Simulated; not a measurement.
# Li6SiS: what a guessed cell relaxes into, part 2 of 3

Where does this trial cell of Li6SiS go when cell and atoms are let free?

DFT PBE, scalar-relativistic, plane waves, PAW.

## 3. Rough relaxation on the coarse mesh

The input, input.yaml:

```yaml
crystal:
  lattice:
    - [5.08470713, 0.0, 0.0]
    - [0.0, 5.08470713, 0.0]
    - [0.0, 0.0, 5.08470713]
  atoms:
    - { symbol: Li, position: [0.17698446, 0.5, 0.5] }
    - { symbol: Li, position: [0.82301554, 0.5, 0.5] }
    - { symbol: Li, position: [0.5, 0.17698446, 0.5] }
    - { symbol: Li, position: [0.5, 0.82301554, 0.5] }
    - { symbol: Li, position: [0.5, 0.5, 0.17698446] }
    - { symbol: Li, position: [0.5, 0.5, 0.82301554] }
    - { symbol: Si, position: [0.5, 0.5, 0.5] }
    - { symbol: S, position: [0.0, 0.0, 0.0] }
basis:
  ecutwfc: 420
kpoints:
  mp_grid: { grid: [4, 4, 4] }
hamiltonian:
  xc: pbe
scf:
  occupations: { method: gaussian, width: 0.1 }
  lower_state_search: "off"
output:
  forces: true
  stress: true
  eigenvalues: true
relax:
  adjacent_minimum: "off"
  f_tol: 0.04
  max_steps: 70
  cell: { stress_tol: 0.4 }
```

Command:

```sh
$ dft run input.yaml --threads 1 --pin off --max-ram 2048MiB --backend cpu --events-out ev --progress --plain --runs-dir out
```

Standard output:

```text
Warning: RAYON_NUM_THREADS=1 ignored (pool sized by the plan → 1); use --threads N
Engine: dft, x86_64-unknown-linux-gnu
Pseudopotentials: kind: paw
Pseudopotential: Li, paw, valence charge 3, recommended cutoff 420 eV (normal), Li.paw
Pseudopotential: Si, paw, valence charge 4, recommended cutoff 420 eV (normal), Si.paw
Pseudopotential: S, paw, valence charge 6, recommended cutoff 420 eV (normal), S.paw
Functional definition: PBE
  parameter kappa = 0.804
  parameter beta = 0.06672455060314922
  exchange = pbe_x(kappa = kappa, mu = beta*pi^2/3)
  correlation = pbe_c(beta = beta)
Crystal: 8 atoms, lattice volume = 131.461 Å³
Basis set: ecut = 420 eV, 2553 PW (Γ), exchange–correlation on 72×72×72 points (8 copies of the dense FFT grid, shifted against one another)
Bands: 22, of which v1, the nominal top of the filled ones, is band 14 counted from 1 (13 counted from 0)
Symmetry: 48 space group operations
Space group: Pm-3m (ITA 221), of the structure as read, at distance tolerance 5.1e-5 Å
k-points: 10 of 64
Non-local potential: Li, projectors of the file, l = 0: 3, l = 1: 2, l = 2: 1
Non-local potential: Si, projectors of the file, l = 0: 2, l = 1: 2, l = 2: 2
Non-local potential: S, projectors of the file, l = 0: 2, l = 1: 2, l = 2: 2
PAW form: soft (Blöchl's): semilocal exchange-correlation on the pseudo side does not see the compensation charge
PAW one-centre angular grid: Li, 110 points (default); XC on 64 Gauss nodes
PAW one-centre angular grid: Si, 110 points (default); XC on 64 Gauss nodes
PAW one-centre angular grid: S, 110 points (default); XC on 64 Gauss nodes
Initial density: superposition of atomic densities (neutral atoms: chi_scale 0, normalization atom), corrected by the library's trained network
Initial wavefunctions: pseudopotential atomic-orbital guess
Functional: x = pbe(κ = 0.804, μ = 0.2195149727645171), c = pbe(β = 0.06672455060314922)
SCF iter   1: F=—  HF=-2745.015849 eV  |F-HF|=—  |Δ(HF+E_count)|=         —  Δρ=8.45e-3  dr2=2.18e-1  ethr=1.77e-3  ⟨swp⟩=7.4  Hψ=1260  notcnv=0
preconditioner: auto → Resta (q_TF=auto, 2.108 Å⁻¹)  ε∞=5.0  [insulator: Δε(μ)=0.293 eV  Ē_g=6.466 eV  σ=0.100 eV  W_gap=0.68  n_scr=18 (ndim 8)  ℏωp=13.0 eV  f_vac=0.000  D(μ)=0.62/eV (n_scr^D=0)  ε∞_Penn≈5.0]
SCF iter   2: F=—  HF=-2744.997002 eV  |F-HF|=—  |Δ(HF+E_count)|=   1.88e-2  Δρ=5.33e-3  dr2=9.49e-2  ethr=7.78e-4  ⟨swp⟩=2.0  Hψ=331  notcnv=0  defer=2
SCF iter   3: F=—  HF=-2744.994698 eV  |F-HF|=—  |Δ(HF+E_count)|=   2.30e-3  Δρ=1.94e-3  dr2=1.42e-2  ethr=3.39e-4  ⟨swp⟩=2.0  Hψ=304  notcnv=0  defer=2
SCF iter   4: F=—  HF=-2744.992956 eV  |F-HF|=—  |Δ(HF+E_count)|=   1.74e-3  Δρ=9.95e-4  dr2=3.55e-3  ethr=5.08e-5  ⟨swp⟩=1.0  Hψ=300  notcnv=0  defer=19
SCF iter   5: F=—  HF=-2744.992781 eV  |F-HF|=—  |Δ(HF+E_count)|=   1.74e-4  Δρ=8.90e-5  dr2=1.92e-5  ethr=1.27e-5  ⟨swp⟩=1.6  Hψ=219  notcnv=0  defer=19
SCF iter   6: F=—  HF=-2744.992489 eV  |F-HF|=—  |Δ(HF+E_count)|=   2.93e-4  Δρ=1.73e-5  dr2=7.71e-7  ethr=6.85e-8  ⟨swp⟩=2.0  Hψ=278  notcnv=0  defer=19
SCF iter   7: F=—  HF=-2744.992489 eV  |F-HF|=—  |Δ(HF+E_count)|=   4.37e-7  Δρ=5.12e-6  dr2=1.03e-7  ethr=3.57e-10  ⟨swp⟩=9.7  Hψ=1043  notcnv=0
SCF iter   8: F=-2744.992489 eV  HF=-2744.992489 eV  |F-HF|=4.36e-9  |Δ(HF+E_count)|=   2.08e-8  Δρ=1.20e-6  dr2=6.19e-9  ethr=3.57e-10  ⟨swp⟩=4.0  Hψ=572  notcnv=0
SCF 1 converged in 8 iterations: F = -2744.992489 eV  dr2 = 6.19e-9
relax step   1: F+E_penalty+E_count = -2744.99248896 eV  Δ(F+E_penalty+E_count) = +0.000e0 eV  max|allowed force component| = 9.351e0 eV/Å  Δτ_max = 0.0000 Å  P = +43.774 GPa  Ω = 131.461 Å³  (8 SCF iters, dr2 threshold 1.00e-7 eV, accepted)
Crystal: 8 atoms, lattice volume = 151.654 Å³
Basis set: ecut = 420 eV, 2945 PW (Γ), exchange–correlation on 72×72×72 points (8 copies of the dense FFT grid, shifted against one another)
Initial density: handed on by an earlier stage of this run
Initial wavefunctions: those handed on with the density
SCF iter   1: F=—  HF=-2752.091224 eV  |F-HF|=—  |Δ(HF+E_count)|=         —  Δρ=2.90e-2  dr2=5.24e0  ethr=3.10e-3  ⟨swp⟩=6.2  Hψ=1002  notcnv=0
preconditioner: auto → Resta (q_TF=auto, 2.059 Å⁻¹)  ε∞=4.7  [insulator: Δε(μ)=0.498 eV  Ē_g=6.233 eV  σ=0.100 eV  W_gap=0.94  n_scr=26 (ndim 8)  ℏωp=12.1 eV  f_vac=0.000  D(μ)=0.96/eV (n_scr^D=0)  ε∞_Penn≈4.7]
SCF iter   2: F=—  HF=-2751.243788 eV  |F-HF|=—  |Δ(HF+E_count)|=   8.47e-1  Δρ=1.34e-2  dr2=1.25e0  ethr=3.10e-3  ⟨swp⟩=2.3  Hψ=377  notcnv=0  defer=17
SCF iter   3: F=—  HF=-2750.982234 eV  |F-HF|=—  |Δ(HF+E_count)|=   2.62e-1  Δρ=2.59e-3  dr2=1.86e-2  ethr=3.10e-3  ⟨swp⟩=2.4  Hψ=383  notcnv=0  defer=18
SCF iter   4: F=—  HF=-2750.982920 eV  |F-HF|=—  |Δ(HF+E_count)|=   6.87e-4  Δρ=7.49e-4  dr2=1.32e-3  ethr=6.64e-5  ⟨swp⟩=2.2  Hψ=351  notcnv=0  defer=18
SCF iter   5: F=—  HF=-2750.983531 eV  |F-HF|=—  |Δ(HF+E_count)|=   6.10e-4  Δρ=1.80e-4  dr2=8.14e-5  ethr=4.72e-6  ⟨swp⟩=2.7  Hψ=290  notcnv=0  defer=18
SCF iter   6: F=—  HF=-2750.983394 eV  |F-HF|=—  |Δ(HF+E_count)|=   1.37e-4  Δρ=4.20e-5  dr2=4.59e-6  ethr=2.91e-7  ⟨swp⟩=2.0  Hψ=271  notcnv=0  defer=18
SCF iter   7: F=-2750.983400 eV  HF=-2750.983400 eV  |F-HF|=1.15e-7  |Δ(HF+E_count)|=   5.91e-6  Δρ=9.19e-6  dr2=1.87e-7  ethr=2.86e-9  ⟨swp⟩=10.8  Hψ=1130  notcnv=0
SCF 2 converged in 7 iterations: F = -2750.983400 eV  dr2 = 1.87e-7
relax step   2: F+E_penalty+E_count = -2750.98340017 eV  Δ(F+E_penalty+E_count) = -5.991e0 eV  max|allowed force component| = 5.647e0 eV/Å  Δτ_max = 0.0356 Å  P = +27.056 GPa  Ω = 151.654 Å³  energy of the carried Pulay correction = -8.271e-4 eV  (7 SCF iters, dr2 threshold 8.00e-7 eV, accepted)
Crystal: 8 atoms, lattice volume = 173.839 Å³
Basis set: ecut = 420 eV, 3407 PW (Γ), exchange–correlation on 72×72×72 points (8 copies of the dense FFT grid, shifted against one another)
SCF iter   1: F=—  HF=-2756.499275 eV  |F-HF|=—  |Δ(HF+E_count)|=         —  Δρ=2.77e-2  dr2=5.61e0  ethr=3.10e-3  ⟨swp⟩=6.7  Hψ=1179  notcnv=0
preconditioner: auto → Resta (q_TF=auto, 2.012 Å⁻¹)  ε∞=4.7  [insulator: Δε(μ)=0.562 eV  Ē_g=5.838 eV  σ=0.100 eV  W_gap=0.95  n_scr=26 (ndim 8)  ℏωp=11.3 eV  f_vac=0.001  D(μ)=0.97/eV (n_scr^D=0)  ε∞_Penn≈4.7]
SCF iter   2: F=—  HF=-2755.595233 eV  |F-HF|=—  |Δ(HF+E_count)|=   9.04e-1  Δρ=1.25e-2  dr2=1.24e0  ethr=3.10e-3  ⟨swp⟩=2.7  Hψ=421  notcnv=0  defer=17
SCF iter   3: F=—  HF=-2755.341668 eV  |F-HF|=—  |Δ(HF+E_count)|=   2.54e-1  Δρ=2.33e-3  dr2=1.86e-2  ethr=3.10e-3  ⟨swp⟩=2.6  Hψ=394  notcnv=0  defer=20
SCF iter   4: F=—  HF=-2755.343097 eV  |F-HF|=—  |Δ(HF+E_count)|=   1.43e-3  Δρ=9.40e-4  dr2=2.63e-3  ethr=6.65e-5  ⟨swp⟩=2.3  Hψ=353  notcnv=0  defer=20
SCF iter   5: F=—  HF=-2755.343996 eV  |F-HF|=—  |Δ(HF+E_count)|=   8.98e-4  Δρ=1.57e-4  dr2=6.97e-5  ethr=9.39e-6  ⟨swp⟩=2.0  Hψ=275  notcnv=0  defer=20
SCF iter   6: F=—  HF=-2755.343990 eV  |F-HF|=—  |Δ(HF+E_count)|=   5.99e-6  Δρ=4.54e-5  dr2=6.79e-6  ethr=2.49e-7  ⟨swp⟩=2.1  Hψ=336  notcnv=0  defer=20
SCF iter   7: F=-2755.343999 eV  HF=-2755.343998 eV  |F-HF|=3.67e-7  |Δ(HF+E_count)|=   8.91e-6  Δρ=1.42e-5  dr2=6.82e-7  ethr=2.86e-9  ⟨swp⟩=12.0  Hψ=1322  notcnv=0
SCF 3 converged in 7 iterations: F = -2755.343999 eV  dr2 = 6.82e-7
relax step   3: F+E_penalty+E_count = -2755.34399880 eV  Δ(F+E_penalty+E_count) = -4.361e0 eV  max|allowed force component| = 2.029e0 eV/Å  Δτ_max = 0.0655 Å  P = +14.468 GPa  Ω = 173.839 Å³  energy of the carried Pulay correction = -1.611e-3 eV  (7 SCF iters, dr2 threshold 8.00e-7 eV, accepted)
[... from here on, the SCF cycles and remarks between the steps are left out ...]
relax step   4: F+E_penalty+E_count = -2757.22488184 eV  Δ(F+E_penalty+E_count) = -1.881e0 eV  max|allowed force component| = 1.623e-1 eV/Å  Δτ_max = 0.0345 Å  P = +7.797 GPa  Ω = 198.059 Å³  energy of the carried Pulay correction = -2.349e-3 eV  (7 SCF iters, dr2 threshold 8.00e-7 eV, accepted)
relax step   5: F+E_penalty+E_count = -2758.23936030 eV  Δ(F+E_penalty+E_count) = -1.014e0 eV  max|allowed force component| = 1.598e-1 eV/Å  Δτ_max = 0.0322 Å  P = +5.116 GPa  Ω = 224.515 Å³  energy of the carried Pulay correction = -3.043e-3 eV  (8 SCF iters, dr2 threshold 8.00e-7 eV, accepted)
relax step   6: F+E_penalty+E_count = -2758.93151015 eV  Δ(F+E_penalty+E_count) = -6.921e-1 eV  max|allowed force component| = 2.316e-1 eV/Å  Δτ_max = 0.0370 Å  P = +3.129 GPa  Ω = 253.884 Å³  energy of the carried Pulay correction = -3.708e-3 eV  (8 SCF iters, dr2 threshold 8.00e-7 eV, accepted)
relax step   7: F+E_penalty+E_count = -2759.32323274 eV  Δ(F+E_penalty+E_count) = -3.917e-1 eV  max|allowed force component| = 4.875e-2 eV/Å  Δτ_max = 0.0209 Å  P = +1.223 GPa  Ω = 284.926 Å³  energy of the carried Pulay correction = -4.314e-3 eV  (8 SCF iters, dr2 threshold 8.00e-7 eV, accepted)
relax step   8: F+E_penalty+E_count = -2759.41443623 eV  Δ(F+E_penalty+E_count) = -9.120e-2 eV  max|allowed force component| = 6.321e-3 eV/Å  Δτ_max = 0.0212 Å  P = -0.026 GPa  Ω = 311.235 Å³  energy of the carried Pulay correction = -4.766e-3 eV  (9 SCF iters, dr2 threshold 8.00e-7 eV, accepted)
relax step   9: F+E_penalty+E_count = -2759.98456512 eV  Δ(F+E_penalty+E_count) = -5.701e-1 eV  max|allowed force component| = 1.298e-2 eV/Å  Δτ_max = 0.0000 Å  P = +1.607 GPa  Ω = 311.235 Å³  stress off target by 1.61e0 GPa  SCF on the basis re-selected at this cell (its energy is not comparable with the rows above)  (9 SCF iters)
relax step  10: F+E_penalty+E_count = -2760.26542126 eV  Δ(F+E_penalty+E_count) = -2.809e-1 eV  max|allowed force component| = 1.690e-2 eV/Å  Δτ_max = 0.0300 Å  P = +0.950 GPa  Ω = 346.650 Å³  energy of the carried Pulay correction = -6.884e-4 eV  (9 SCF iters, dr2 threshold 8.00e-7 eV, accepted)
relax step  11: F+E_penalty+E_count = -2760.43743476 eV  Δ(F+E_penalty+E_count) = -1.720e-1 eV  max|allowed force component| = 3.815e-2 eV/Å  Δτ_max = 0.0363 Å  P = +0.528 GPa  Ω = 385.666 Å³  energy of the carried Pulay correction = -1.545e-3 eV  (10 SCF iters, dr2 threshold 8.00e-7 eV, accepted)
relax step  12: F+E_penalty+E_count = -2760.50857795 eV  Δ(F+E_penalty+E_count) = -7.114e-2 eV  max|allowed force component| = 1.185e-1 eV/Å  Δτ_max = 0.0152 Å  P = +0.024 GPa  Ω = 426.390 Å³  energy of the carried Pulay correction = -2.298e-3 eV  (10 SCF iters, dr2 threshold 6.98e-7 eV, accepted)
relax step  13: F+E_penalty+E_count = -2760.51636346 eV  Δ(F+E_penalty+E_count) = -7.786e-3 eV  max|allowed force component| = 1.257e-1 eV/Å  Δτ_max = 0.0501 Å  P = +0.093 GPa  Ω = 458.282 Å³  energy of the carried Pulay correction = -2.808e-3 eV  (9 SCF iters, dr2 threshold 8.00e-7 eV, accepted)
relax step  14: F+E_penalty+E_count = -2760.52548198 eV  Δ(F+E_penalty+E_count) = -9.119e-3 eV  max|allowed force component| = 2.788e-3 eV/Å  Δτ_max = 0.0199 Å  P = -0.005 GPa  Ω = 450.594 Å³  energy of the carried Pulay correction = -2.691e-3 eV  (6 SCF iters, dr2 threshold 8.00e-7 eV, accepted)
Basis set: ecut = 420 eV, 8829 PW (Γ), exchange–correlation on 108×108×108 points (8 copies of the dense FFT grid, shifted against one another)
iter 1 solved again at ethr=1.21e-4 eV; its pass at ethr=3.10e-3 eV (dr2=3.39e-2 eV) is discarded
SCF iter   1: F=—  HF=-2760.483928 eV  |F-HF|=—  |Δ(HF+E_count)|=         —  Δρ=7.35e-4  dr2=6.09e-3  ethr=1.21e-4  ⟨swp⟩=1.4  Hψ=1569  notcnv=0
eigensolver tolerance schedule: the retry pair's looser diagonalisation over-reported the residual by 4.57 of it (diagonalisation noise at 0.23 of the residual, at the tolerance the schedule requests for it); recorded, not acted on — ethr = c·dr2/N_el stays at c = 1.0e-1
preconditioner: auto → LDOS  [metal: Δε(μ)=0.110 eV  Ē_g=3.296 eV  σ=0.100 eV  W_gap=0.49  n_scr=32 (ndim 8)  ℏωp=6.5 eV  f_vac=0.117  D(μ)=6.82/eV (n_scr^D=32)  β→1.0]
SCF iter   2: F=—  HF=-2760.542274 eV  |F-HF|=—  |Δ(HF+E_count)|=   5.83e-2  Δρ=7.09e-4  dr2=1.17e-2  ethr=2.17e-5  ⟨swp⟩=2.0  Hψ=348  notcnv=0
SCF iter   3: F=—  HF=-2760.540530 eV  |F-HF|=—  |Δ(HF+E_count)|=   1.74e-3  Δρ=3.97e-4  dr2=3.60e-3  ethr=2.17e-5  ⟨swp⟩=1.0  Hψ=220  notcnv=0
SCF iter   4: F=—  HF=-2760.541256 eV  |F-HF|=—  |Δ(HF+E_count)|=   7.26e-4  Δρ=1.23e-4  dr2=3.25e-4  ethr=1.29e-5  ⟨swp⟩=1.0  Hψ=220  notcnv=0
SCF iter   5: F=—  HF=-2760.541474 eV  |F-HF|=—  |Δ(HF+E_count)|=   2.18e-4  Δρ=1.57e-5  dr2=4.37e-6  ethr=1.16e-6  ⟨swp⟩=1.0  Hψ=220  notcnv=0
SCF iter   6: F=—  HF=-2760.541727 eV  |F-HF|=—  |Δ(HF+E_count)|=   2.53e-4  Δρ=1.86e-5  dr2=7.70e-6  ethr=1.56e-8  ⟨swp⟩=2.0  Hψ=289  notcnv=0
SCF iter   7: F=—  HF=-2760.541726 eV  |F-HF|=—  |Δ(HF+E_count)|=   3.97e-7  Δρ=4.80e-6  dr2=4.58e-7  ethr=1.56e-8  ⟨swp⟩=1.0  Hψ=220  notcnv=0
SCF iter   8: F=—  HF=-2760.541726 eV  |F-HF|=—  |Δ(HF+E_count)|=   3.71e-8  Δρ=2.12e-6  dr2=8.89e-8  ethr=1.63e-9  ⟨swp⟩=1.0  Hψ=220  notcnv=0
SCF iter   9: F=-2760.541726 eV  HF=-2760.541726 eV  |F-HF|=4.09e-9  |Δ(HF+E_count)|=   1.17e-9  Δρ=4.84e-7  dr2=4.90e-9  ethr=1.83e-11  ⟨swp⟩=3.7  Hψ=841  notcnv=0
SCF 15 converged in 9 iterations: F = -2760.541726 eV  dr2 = 4.90e-9
relax step  15: F+E_penalty+E_count = -2760.54172645 eV  Δ(F+E_penalty+E_count) = -1.624e-2 eV  max|allowed force component| = 4.571e-3 eV/Å  Δτ_max = 0.0000 Å  P = +0.046 GPa  Ω = 450.594 Å³  stress off target by 4.56e-2 GPa  SCF on the basis re-selected at this cell (its energy is not comparable with the rows above)  (9 SCF iters)
basis re-selected at this cell: Δ(F+E_penalty+E_count) = -1.624e-2 eV, ΔP = +0.050 GPa vs the last step (what re-selecting the basis moved, of the pressure what is left beyond the Pulay correction that the steps carried, after the strain that the cell walked since its last selection, with what the two solves' SCF thresholds leave and, on support functions, any second-order correction that the steps lacked; it is no measure of the basis error at this ecutwfc). The dense FFT grid was sized anew with the basis: this SCF ran on 54×54×54 points, the steps before it on 48×48×48, so part of this shift can come from that change (see relax.cell in the input reference). This SCF's stress stands 4.56e-2 GPa from its target on what of the cell is left free (relax.cell.stress_tol is 4.00e-1 GPa) and its largest allowed force component is 4.57e-3 eV/Å (relax.f_tol is 4.00e-2 eV/Å): within both
SCF converged after 9 iterations
Free energy (F): -2760.541726 eV
Harris-Foulkes:  -2760.541726 eV  (|F-HF|=4.09e-9)
Internal energy: -2760.506158 eV  (E = F + TS)
E sigma→0 (E₀):  -2760.523942 eV
Entropy (-TS):   -0.035568 eV (-4.446 meV/atom)
Fermi energy:    -1.490278 eV
--- Per-component energies (eV) ---
  E_band       = -657.149089
  E_kinetic    = 267.397888
  E_local      = -1602.616251  (includes V_loc(G=0)·N_el)
  E_nonlocal   = -143.966857
  E_hartree    = 554.982254
  E_xc         = -207.612918
  E_vxc        = -204.876964  (∫ρ·V_xc dr)
  E_paw        = -1238.872173  (= ΣΔE_a)
  E_vpaw       = -83.050502  (= ΣTr[D̂ρ^β])
  E_aug_tail   = 0.000085  (compensation charges beyond the density's cutoff)
  E_ewald      = -389.818188
  E_smearing   = -0.035568  (= −TS)
  E_closure    = 0.000000  (closes the sum)
  Σ components = -2760.541726   (vs F -2760.541726, Δ=0.00e0)
--- Forces (eV/Å), atoms counted from 1 ---
  atom   1  Li     0.00457135    -0.00000000    -0.00000000
  atom   2  Li    -0.00457135     0.00000000     0.00000000
  atom   3  Li     0.00000000     0.00457135    -0.00000000
  atom   4  Li    -0.00000000    -0.00457135     0.00000000
  atom   5  Li    -0.00000000     0.00000000     0.00457135
  atom   6  Li     0.00000000    -0.00000000    -0.00457135
  atom   7  Si     0.00000000    -0.00000000     0.00000000
  atom   8  S     -0.00000000     0.00000000     0.00000000
  max |Σ_I F_I| component: 1.84e-18 eV/Å
--- Stress (GPa, compression-positive) ---
        0.045589       0.000000      -0.000000
        0.000000       0.045589       0.000000
       -0.000000       0.000000       0.045589
  P = ⅓ Tr σ = 0.0456 GPa (0.456 kbar)
--- Band table (eV; the first three rows and the last of 10) ---
  k-point 0: bands = ["-49.1512", "-49.1475", "-49.1475", "-49.1446", "-49.1446", "-49.1446", "-11.4098", "-8.3410", "-2.9297", "-2.9297", "-2.9297", "-2.0309", "-1.5849", "-1.5849", "-1.5849", "-0.9722", "-0.9722", "0.8801", "0.8801", "0.8801", "1.5691", "1.5691"]
  k-point 1: bands = ["-49.1509", "-49.1481", "-49.1475", "-49.1446", "-49.1446", "-49.1443", "-11.4098", "-8.3403", "-3.0082", "-2.9096", "-2.9096", "-1.9914", "-1.5937", "-1.5937", "-1.4793", "-0.9580", "-0.9466", "0.4754", "0.4754", "0.8979", "1.4714", "1.5384"]
  k-point 2: bands = ["-49.1505", "-49.1487", "-49.1475", "-49.1446", "-49.1446", "-49.1441", "-11.4097", "-8.3396", "-3.0731", "-2.8886", "-2.8886", "-1.9907", "-1.6040", "-1.6040", "-1.2714", "-1.0260", "-0.9194", "0.2508", "0.2508", "0.9162", "1.3416", "1.4545"]
  k-point 9: bands = ["-49.1487", "-49.1487", "-49.1487", "-49.1471", "-49.1434", "-49.1434", "-11.4093", "-8.3368", "-2.9806", "-2.9806", "-2.9806", "-1.6865", "-1.6865", "-1.6865", "-0.9407", "-0.9407", "-0.9407", "-0.2160", "-0.2160", "-0.2160", "1.1992", "2.7021"]
--- Relaxed structure (13 steps of the walk, 13 accepted, 2 SCFs on fresh bases) ---
  F+E_penalty+E_count = -2760.54172645 eV   max|allowed force component| = 4.571e-3 eV/Å   (the final SCF, on the basis selected at the relaxed cell)
  cell:  # Å, volume = 450.5937 Å³
    - [7.6664628564374775, -8.979648365705486e-33, 8.08890576642639e-33]
    - [-8.329647009474794e-33, 7.666462856437478, 0.0]
    - [4.237045877651919e-33, 0.0, 7.666462856437479]
  atoms:
    - { symbol: Li, position: [0.19417063661144626, 0.5, 0.5] }
    - { symbol: Li, position: [0.8058293633885537, 0.5, 0.5] }
    - { symbol: Li, position: [0.5, 0.1941706366114463, 0.5] }
    - { symbol: Li, position: [0.5, 0.8058293633885538, 0.5] }
    - { symbol: Li, position: [0.5, 0.5, 0.1941706366114463] }
    - { symbol: Li, position: [0.5, 0.5, 0.8058293633885538] }
    - { symbol: Si, position: [0.5, 0.5, 0.5] }
    - { symbol: S, position: [-8.529121892497293e-20, -1.2367226744121115e-18, -5.543929230123251e-19] }
```

It took 50 s on 1 thread of Intel Xeon Platinum 8375C at 2.90GHz (Ice Lake), shared host; peak memory 0.62 GiB.

Step by step:

| step | energy from step 1 (eV/cell) | largest force component (eV/Å) | pressure (GPa) | volume (Å³) |
| --- | --- | --- | --- | --- |
| 1 | 0.0000 | 9.3511 | 43.77 | 131.46 |
| 2 | -5.9909 | 5.6474 | 27.06 | 151.65 |
| 3 | -10.3515 | 2.0294 | 14.47 | 173.84 |
| 4 | -12.2324 | 0.1623 | 7.80 | 198.06 |
| 5 | -13.2469 | 0.1598 | 5.12 | 224.51 |
| 6 | -13.9390 | 0.2316 | 3.13 | 253.88 |
| 7 | -14.3307 | 0.0487 | 1.22 | 284.93 |
| 8 | -14.4219 | 0.0063 | -0.03 | 311.23 |
| 9 | -14.9921 | 0.0130 | 1.61 | 311.23 |
| 10 | -15.2729 | 0.0169 | 0.95 | 346.65 |
| 11 | -15.4449 | 0.0382 | 0.53 | 385.67 |
| 12 | -15.5161 | 0.1185 | 0.02 | 426.39 |
| 13 | -15.5239 | 0.1257 | 0.09 | 458.28 |
| 14 | -15.5330 | 0.0028 | 0.00 | 450.59 |
| 15 | -15.5492 | 0.0046 | 0.05 | 450.59 |

Step 1 is the start. Steps 9, 15 each repeat the geometry before them on a plane-wave basis chosen anew, so the energy can jump there without any move.

|  | before | after | change |
| --- | --- | --- | --- |
| a (Å) | 5.085 | 7.666 | +50.8 % |
| b (Å) | 5.085 | 7.666 | +50.8 % |
| c (Å) | 5.085 | 7.666 | +50.8 % |
| volume (Å³/atom) | 16.43 | 56.32 | +242.8 % |
| shortest distance (Å) | 1.642 | 2.345 | +42.8 % |
| space group (0.01 Å) | Pm-3m | Pm-3m | same |

Forces and stress were held to the start's 48 operations: a distortion of lower symmetry was not tested.

(Continued in part 3 of 3.)
